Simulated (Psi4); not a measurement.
# One shape, several levels: C9H6N2 (SMILES C=N/C(C#CC)=C\C#CC#N)

Wanted: a comparison of 6 runs (HF/STO-3G, HF/3-21G, B3LYP/6-31G*, PBE/pcseg-1, PBE0/def2-SVP, PBE0/6-311G**) of C9H6N2. 

The results are computed with Psi4 1.11.

1 further run of the same task is left out (it didn't finish).

**1. The molecule**

C9H6N2 has 17 atoms, charge 0, and is taken as a singlet. As SMILES, `C=N/C(C#CC)=C\C#CC#N`. The coordinates come from a GFN2-xTB relaxation. This is one conformer, not always the lowest.

Bond lengths: C1–N2 1.255 Å, N2–C3 1.379 Å, C3–C4 1.415 Å, C4–C5 1.205 Å, C5–C6 1.442 Å, C3–C7 1.362 Å, C7–C8 1.387 Å, C8–C9 1.217 Å, C9–C10 1.355 Å, C10–N11 1.152 Å, C1–H12 1.094 Å, C1–H13 1.080 Å, C6–H14 1.090 Å, C6–H15 1.090 Å, C6–H16 1.090 Å, C7–H17 1.081 Å. Some angles: C1–N2–C3 124.6°, N2–C3–C4 119.3°, N2–C3–C7 119.8°, C4–C3–C7 120.8°, C3–C4–C5 176.0°, C4–C5–C6 177.8°, C3–C7–C8 122.8°, C7–C8–C9 179.5°, C8–C9–C10 179.8°, C9–C10–N11 179.7°.

**2. Energy and gradient at HF/STO-3G (run 1)**

calc.in

```
memory 3300 mb

molecule system {
  C
  N 1 1.255186
  C 2 1.37929 1 124.58361
  C 3 1.415196 2 119.30861 1 -39.5309
  C 4 1.204656 2 146.11828 1 -31.12504
  C 5 1.441746 2 159.42529 1 -30.75584
  C 3 1.36174 2 119.84155 1 144.04333
  C 7 1.386955 3 122.78658 2 -4.2077
  C 8 1.216625 3 152.16467 7 -179.60329
  C 9 1.354526 3 161.46167 7 179.8328
  N 10 1.151972 2 150.11577 1 41.90375
  H 1 1.093626 2 124.74611 3 -4.90514
  H 1 1.080271 12 117.38771 2 178.51676
  H 6 1.089748 5 110.14874 12 -11.22333
  H 6 1.090082 14 108.91016 5 120.39982
  H 6 1.089956 14 109.11828 15 118.67347
  H 7 1.081395 3 119.77831 2 178.17204
  symmetry c1
}

set globals {
  basis STO-3G
  puream true
  e_convergence 1e-09
  d_convergence 1e-08
  scf_type pk
}

E, wfn = gradient('scf', return_wfn=True)
oeprop(wfn, 'MAYER_INDICES', 'MULLIKEN_CHARGES', 'QUADRUPOLE', title='SCF')
```

Command:

```bash
$ psi4 -i calc.in -o calc.out -n 1
```

calc.out:

```text
[...]
  Running in c1 symmetry.
[...]
  Nuclear repulsion =  450.882901995266195
[...]
  Multiplicity = 1
[...]
  Nalpha       = 37
  Nbeta        = 37
[...]
    Number of basis functions: 61
[...]
   @RHF iter   1:  -447.18573160337269   -6.26054e+00   7.95119e-03 ADIIS/DIIS
[...]
   @RHF iter  17:  -447.35628162514803   -6.19593e-12   8.52196e-09 DIIS
[...]
  @RHF Final Energy:  -447.35628162514803
   => Energetics <=
    Nuclear Repulsion Energy =            450.8829019952661952
    One-Electron Energy =               -1501.6600937349678588
    Two-Electron Energy =                 603.4209101145537488
    Total Energy =                       -447.3562816251479717
[...]
  -Total Gradient:
     Atom            X                  Y                   Z
    ------   -----------------  -----------------  -----------------
       1       -0.003055733173     0.014344515308     0.022152541663
       2        0.001331910553    -0.069396715919     0.001318946317
       3       -0.030490364172     0.035775768158    -0.065569644775
       4        0.067226640374     0.088999859786     0.043192560167
       5       -0.068813273851    -0.088431744654    -0.042464995616
       6        0.018061950903     0.023122758864     0.009784933348
       7        0.037379026362     0.033956175168     0.036417976728
       8       -0.079078985240    -0.107948572472    -0.043817331162
       9        0.078904113790     0.105494923420     0.042807124930
      10       -0.012559547857    -0.016336984916    -0.006580940444
      11       -0.016900980864    -0.022515905186    -0.009198622051
      12        0.002744059646    -0.001091809309     0.001340942719
[...]
 Multipole Moments:
 ------------------------------------------------------------------------------------
     Multipole            Electronic (a.u.)      Nuclear  (a.u.)        Total (a.u.)
 ------------------------------------------------------------------------------------
 L = 1.  Multiply by 2.5417464519 to convert [e a0] to [Debye]
 Dipole X            :          8.2435907           -9.4059583           -1.1623676
 Dipole Y            :          9.2668681          -11.1140887           -1.8472206
 Dipole Z            :          7.8104911           -9.0327933           -1.2223022
 Magnitude           :                                                    2.5014686
 L = 2.  Multiply by 1.3450342976 to convert [e a0^2] to [Debye ang]
 Quadrupole XX       :       -903.2759693          856.6504913          -46.6254781
 Quadrupole XY       :       -936.5439795          933.2073359           -3.3366436
[...]
  Mulliken Charges: (a.u.)
   Center  Symbol    Alpha    Beta     Spin     Total
       1     C     2.98854  2.98854  0.00000  0.02292
       2     N     3.62220  3.62220  0.00000 -0.24441
       3     C     2.93735  2.93735  0.00000  0.12530
       4     C     3.03512  3.03512  0.00000 -0.07025
       5     C     3.00574  3.00574  0.00000 -0.01148
       6     C     3.09722  3.09722  0.00000 -0.19444
       7     C     3.03351  3.03351  0.00000 -0.06702
       8     C     2.98367  2.98367  0.00000  0.03267
       9     C     3.02073  3.02073  0.00000 -0.04147
      10     C     2.95846  2.95846  0.00000  0.08307
      11     N     3.58335  3.58335  0.00000 -0.16669
[...]
```

Wall time 7.5 s (1 thread of AMD EPYC 7R43 (Zen 3), shared host); peak memory 0.2 GiB.

**3. Energy and forces at HF/3-21G (run 2)**

job.json

```json
{
 "schema_name": "qcschema_input",
 "schema_version": 1,
 "molecule": {
  "schema_name": "qcschema_molecule",
  "schema_version": 2,
  "symbols": ["C", "N", "C", "C", "C", "C", "C", "C", "C", "C", "N", "H", "H", "H", "H", "H", "H"],
  "geometry": [-0.39920464, 4.29614117, 0.04720536, -1.30927785, 2.26793591, -0.78004115, -0.37306973, -0.10344361, -0.23799211, 2.27341612, -0.4726205, -0.12899271, 4.54309058, -0.62950557, -0.04971869, 7.24983979, -0.91819903, 0.06470422, -1.99078868, -2.08406556, 0.04849037, -4.59643754, -1.81001748, -0.02188303, -6.88400771, -1.58990218, -0.08804234, -9.43116955, -1.34595743, -0.15465519, -11.59774056, -1.13908911, -0.20072671, 1.15108887, 4.42301738, 1.40792155, -1.23128885, 6.0464433, -0.59424328, 8.14649594, 0.91181175, 0.36116446, 7.93932526, -1.72097358, -1.70266214, 7.76127527, -2.17849517, 1.61148285, -1.25154672, -3.95304249, 0.41795073],
  "molecular_charge": 0,
  "molecular_multiplicity": 1,
  "fix_symmetry": "c1",
  "fix_com": true,
  "fix_orientation": true
 },
 "driver": "gradient",
 "model": {
  "method": "hf",
  "basis": "3-21G"
 },
 "keywords": {
  "puream": true,
  "e_convergence": 1e-09,
  "d_convergence": 1e-08,
  "scf_type": "pk"
 }
}
```

Command:

```bash
$ psi4 --qcschema job.json -n 1 --memory 3300MB
```

stdout:

```text
[...]
  Running in c1 symmetry.
[...]
  Nuclear repulsion =  450.882848038883481
[...]
  Multiplicity = 1
[...]
  Nalpha       = 37
  Nbeta        = 37
[...]
    Number of basis functions: 111
[...]
   @RHF iter   1:  -450.36125182985705   -1.69014e+00   4.04487e-03 DIIS/ADIIS
[...]
   @RHF iter  18:  -450.50087626118938   -5.51381e-12   6.79012e-09 DIIS
[...]
    Orbital Energies [Eh]
    ---------------------
    Doubly Occupied:
       1A    -15.523684     2A    -15.515422     3A    -11.279372
       4A    -11.255020     5A    -11.238269     6A    -11.233156
       7A    -11.222019     8A    -11.220466     9A    -11.217991
      10A    -11.212014    11A    -11.201092    12A     -1.299949
      13A     -1.250799    14A     -1.128900    15A     -1.093371
      16A     -1.056927    17A     -0.995008    18A     -0.934421
      19A     -0.872883    20A     -0.833960    21A     -0.737844
      22A     -0.720459    23A     -0.665554    24A     -0.647174
      25A     -0.626887    26A     -0.617329    27A     -0.616524
      28A     -0.557419    29A     -0.553475    30A     -0.529505
      31A     -0.524995    32A     -0.461054    33A     -0.432448
      34A     -0.423375    35A     -0.408771    36A     -0.388931
[...]
  @RHF Final Energy:  -450.50087626118938
   => Energetics <=
    Nuclear Repulsion Energy =            450.8828480388834805
    One-Electron Energy =               -1501.1468181906759582
    Two-Electron Energy =                 599.7630938906030451
    Total Energy =                       -450.5008762611893189
[...]
 Multipole Moments:
 ------------------------------------------------------------------------------------
     Multipole            Electronic (a.u.)      Nuclear  (a.u.)        Total (a.u.)
 ------------------------------------------------------------------------------------
 L = 1.  Multiply by 2.5417464519 to convert [e a0] to [Debye]
 Dipole X            :        128.7162979         -125.4837673            3.2325307
 Dipole Y            :         16.8981185          -16.5147324            0.3833862
 Dipole Z            :          8.9997920           -8.4890656            0.5107264
 Magnitude           :                                                    3.2950085
[...]
  -Total Gradient:
     Atom            X                  Y                   Z
    ------   -----------------  -----------------  -----------------
       1       -0.002295545034    -0.009715402350    -0.004396846979
       2        0.007680204003    -0.015825862991     0.002855730844
       3        0.019043064697     0.042305612557    -0.000828191568
       4       -0.044502523953    -0.000677583147    -0.005558226658
       5        0.050243767604     0.000661098851     0.001427634093
       6       -0.014873860733     0.000344499433     0.000094974621
       7       -0.038874663907    -0.010429236493    -0.002814465379
       8        0.076573548823    -0.009406274995     0.005534303469
       9       -0.063287329841     0.007417567423    -0.002492106984
      10        0.033701250677    -0.003325118635     0.000408290253
      11       -0.023631367233     0.002299221252    -0.000259755274
      12        0.005509540572     0.001168897467     0.009300662265
[...]
```

Wall time 10 s (1 thread of AMD EPYC 7R43 (Zen 3), shared host); peak memory 0.47 GiB.

Run 3 isn't shown in full; the table further down has it.

**4. Energy and gradient at PBE/pcseg-1 (run 4)**

c9h6n2.dat

```
memory 3300 MB

molecule molecule1 {
  0 1
  C     -0.211250     2.273420     0.024980
  N     -0.692840     1.200140    -0.412780
  C     -0.197420    -0.054740    -0.125940
  C      1.203040    -0.250100    -0.068260
  C      2.404100    -0.333120    -0.026310
  C      3.836450    -0.485890     0.034240
  C     -1.053480    -1.102840     0.025660
  C     -2.432330    -0.957820    -0.011580
  C     -3.642860    -0.841340    -0.046590
  C     -4.990760    -0.712250    -0.081840
  N     -6.137260    -0.602780    -0.106220
  H      0.609130     2.340560     0.745040
  H     -0.651570     3.199640    -0.314460
  H      4.310940     0.482510     0.191120
  H      4.201310    -0.910700    -0.901010
  H      4.107090    -1.152810     0.852760
  H     -0.662290    -2.091860     0.221170
  units angstrom
  symmetry c1
}

set puream true
set e_convergence 1e-09
set d_convergence 1e-08
set scf_type direct
set dft_radial_points 99
set dft_spherical_points 590

e, wfn = gradient('pbe/pcseg-1', return_wfn=True)
oeprop(wfn, 'LOWDIN_CHARGES', 'MULLIKEN_CHARGES', 'WIBERG_LOWDIN_INDICES', title='PBE')
```

Command:

```bash
$ psi4 c9h6n2.dat c9h6n2.out -n 1
```

c9h6n2.out:

```text
[...]
  Running in c1 symmetry.
[...]
  Nuclear repulsion =  450.882847981370389
[...]
  Multiplicity = 1
[...]
  Nalpha       = 37
  Nbeta        = 37
[...]
    Number of basis functions: 184
[...]
   @DF-RKS iter   1:  -454.40025107104111   -1.67986e-01   6.41485e-03 ADIIS/DIIS
[...]
   @RKS iter  23:  -455.24204061014598   -2.67164e-12   4.98025e-09 DIIS
[...]
  @RKS Final Energy:  -455.24204061014598
   => Energetics <=
    Nuclear Repulsion Energy =            450.8828479813703893
    One-Electron Energy =               -1506.5362665603631740
    Two-Electron Energy =                 664.5624533234705495
    DFT Exchange-Correlation Energy =     -64.1510753546236856
    Empirical Dispersion Energy =           0.0000000000000000
    VV10 Nonlocal Energy =                  0.0000000000000000
    Total Energy =                       -455.2420406101459776
[...]
 Multipole Moments:
 ------------------------------------------------------------------------------------
     Multipole            Electronic (a.u.)      Nuclear  (a.u.)        Total (a.u.)
 ------------------------------------------------------------------------------------
 L = 1.  Multiply by 2.5417464519 to convert [e a0] to [Debye]
 Dipole X            :        -13.6645540           16.9110990            3.2465449
 Dipole Y            :         -2.1459978            2.5134242            0.3674265
 Dipole Z            :         -0.7585859            1.1330740            0.3744881
 Magnitude           :                                                    3.2886620
[...]
  -Total Gradient:
     Atom            X                  Y                   Z
    ------   -----------------  -----------------  -----------------
       1       -0.009425753281    -0.014251287643    -0.009256520620
       2        0.022975262362     0.013011900796     0.015456429343
       3       -0.015504713995     0.000022978390     0.000995968448
       4        0.030702871504    -0.002884345245    -0.000454344143
       5       -0.031252357829     0.002975566846    -0.001412758786
       6        0.006542001903    -0.001618044479     0.000394421352
       7        0.009081822699     0.005735704491    -0.001483589627
       8       -0.018710951226     0.000958970834     0.000432437883
       9        0.020414615947    -0.000895523566     0.000460267534
      10       -0.053425243309     0.005123924892    -0.001213710758
      11        0.065878202980    -0.006298974307     0.001512527941
      12       -0.009857735074     0.000393264360    -0.007083745619
[...]
  Mulliken Charges: (a.u.)
   Center  Symbol    Alpha    Beta     Spin     Total
       1     C     2.98147  2.98147  0.00000  0.03706
       2     N     3.66852  3.66852  0.00000 -0.33703
       3     C     3.01683  3.01683  0.00000 -0.03365
       4     C     2.90861  2.90861  0.00000  0.18279
       5     C     3.14472  3.14472  0.00000 -0.28944
       6     C     3.05997  3.05997  0.00000 -0.11994
       7     C     3.06179  3.06179  0.00000 -0.12359
       8     C     2.86252  2.86252  0.00000  0.27496
       9     C     3.01931  3.01931  0.00000 -0.03863
      10     C     3.07828  3.07828  0.00000 -0.15656
      11     N     3.57496  3.57496  0.00000 -0.14992
[...]
```

It took 3.6 min on 1 thread of AMD EPYC 7R43 (Zen 3), shared host; peak memory 1.9 GiB.

Run 5 isn't shown in full; the table further down has it.

**5. The energy at PBE0/6-311G(d,p) (density fitting) (run 6)**

calc.in

```
memory 3300 MB

molecule {
  0 1
  C     -0.211250     2.273420     0.024980
  N     -0.692840     1.200140    -0.412780
  C     -0.197420    -0.054740    -0.125940
  C      1.203040    -0.250100    -0.068260
  C      2.404100    -0.333120    -0.026310
  C      3.836450    -0.485890     0.034240
  C     -1.053480    -1.102840     0.025660
  C     -2.432330    -0.957820    -0.011580
  C     -3.642860    -0.841340    -0.046590
  C     -4.990760    -0.712250    -0.081840
  N     -6.137260    -0.602780    -0.106220
  H      0.609130     2.340560     0.745040
  H     -0.651570     3.199640    -0.314460
  H      4.310940     0.482510     0.191120
  H      4.201310    -0.910700    -0.901010
  H      4.107090    -1.152810     0.852760
  H     -0.662290    -2.091860     0.221170
  symmetry c1
}

set basis 6-311G**
set reference rks
set puream true
set e_convergence 1e-09
set d_convergence 1e-08
set scf_type df
set dft_radial_points 99
set dft_spherical_points 590

energy('pbe0')
print_variables()
```

Command:

```bash
$ psi4 -i calc.in -o calc.out -n 1
```

calc.out:

```text
[...]
  Running in c1 symmetry.
[...]
  Nuclear repulsion =  450.882847981370389
[...]
  Multiplicity = 1
[...]
  Nalpha       = 37
  Nbeta        = 37
[...]
    Number of basis functions: 234
[...]
   @DF-RKS iter   1:  -454.97114495643376   -7.02894e-01   4.17811e-03 DIIS/ADIIS
[...]
   @DF-RKS iter  15:  -455.44435230307715   -6.25278e-12   2.55307e-09 DIIS
[...]
    Orbital Energies [Eh]
    ---------------------
    Doubly Occupied:
       1A    -14.412093     2A    -14.381912     3A    -10.311991
       4A    -10.291187     5A    -10.268120     6A    -10.267565
       7A    -10.264979     8A    -10.262082     9A    -10.257417
      10A    -10.254562    11A    -10.240049    12A     -1.004002
      13A     -0.942044    14A     -0.868999    15A     -0.838307
      16A     -0.810294    17A     -0.759118    18A     -0.719214
      19A     -0.670159    20A     -0.635346    21A     -0.565829
      22A     -0.545831    23A     -0.506087    24A     -0.489788
      25A     -0.476142    26A     -0.472506    27A     -0.471007
      28A     -0.422299    29A     -0.401419    30A     -0.398127
      31A     -0.384023    32A     -0.355629    33A     -0.325646
      34A     -0.314696    35A     -0.303495    36A     -0.290644
[...]
  @DF-RKS Final Energy:  -455.44435230307715
   => Energetics <=
    Nuclear Repulsion Energy =            450.8828479813703893
    One-Electron Energy =               -1506.9299462625554042
    Two-Electron Energy =                 649.3796316002387812
    DFT Exchange-Correlation Energy =     -48.7768856221309264
    Empirical Dispersion Energy =           0.0000000000000000
    VV10 Nonlocal Energy =                  0.0000000000000000
    Total Energy =                       -455.4443523030772099
[...]
 Multipole Moments:
 ------------------------------------------------------------------------------------
     Multipole            Electronic (a.u.)      Nuclear  (a.u.)        Total (a.u.)
 ------------------------------------------------------------------------------------
 L = 1.  Multiply by 2.5417464519 to convert [e a0] to [Debye]
 Dipole X            :        -13.6578216           16.9110990            3.2532774
 Dipole Y            :         -2.1342102            2.5134242            0.3792140
 Dipole Z            :         -0.7487608            1.1330740            0.3843133
 Magnitude           :                                                    3.2977740
[...]
```

Wall time 1.9 min (1 thread of AMD EPYC 7R43 (Zen 3), shared host); peak memory 2.3 GiB.

**6. All runs side by side**

```
run                               level  integrals  Cartesian functions  energy (Eh)  dipole moment (D)  HOMO energy (eV)  LUMO energy (eV)  wall time
  1                           HF/STO-3G         pk                   no  -447.356282               6.36             -6.69              3.97      7.5 s
  2                            HF/3-21G         pk                   no  -450.500876               8.38             -8.54              1.03       10 s
  3  B3LYP/6-31G* (Cartesian functions)     direct                  yes  -455.890091               8.17             -6.21             -2.47    3.1 min
  4                         PBE/pcseg-1     direct                   no  -455.242041               8.36             -5.79             -3.44    3.6 min
  5                       PBE0/def2-SVP     direct                   no  -455.006357               8.27             -6.65             -2.59    3.3 min
  6     PBE0/6-311G** (density fitting)         df                   no  -455.444352               8.38             -6.67             -2.60    1.9 min
```

**7. Results**

```
            quantity          value
 run 6: total energy  -455.44435 Eh
run 6: dipole moment         8.38 D
  run 6: HOMO energy       -6.67 eV
  run 6: LUMO energy       -2.60 eV
run 6: HOMO–LUMO gap        4.06 eV
```

What this shows: The dipole moment (its size) runs from 6.36 D (HF/STO-3G) to 8.38 D (PBE0/6-311G**). The two ends differ in method and basis. The HOMO–LUMO gap runs from 2.35 eV (PBE/pcseg-1) to 10.66 eV (HF/STO-3G). Totals of different functionals can't be ranked against each other. In run 1 the basis is minimal, so the values are rough. All runs together took 12 min, the longest 3.6 min.
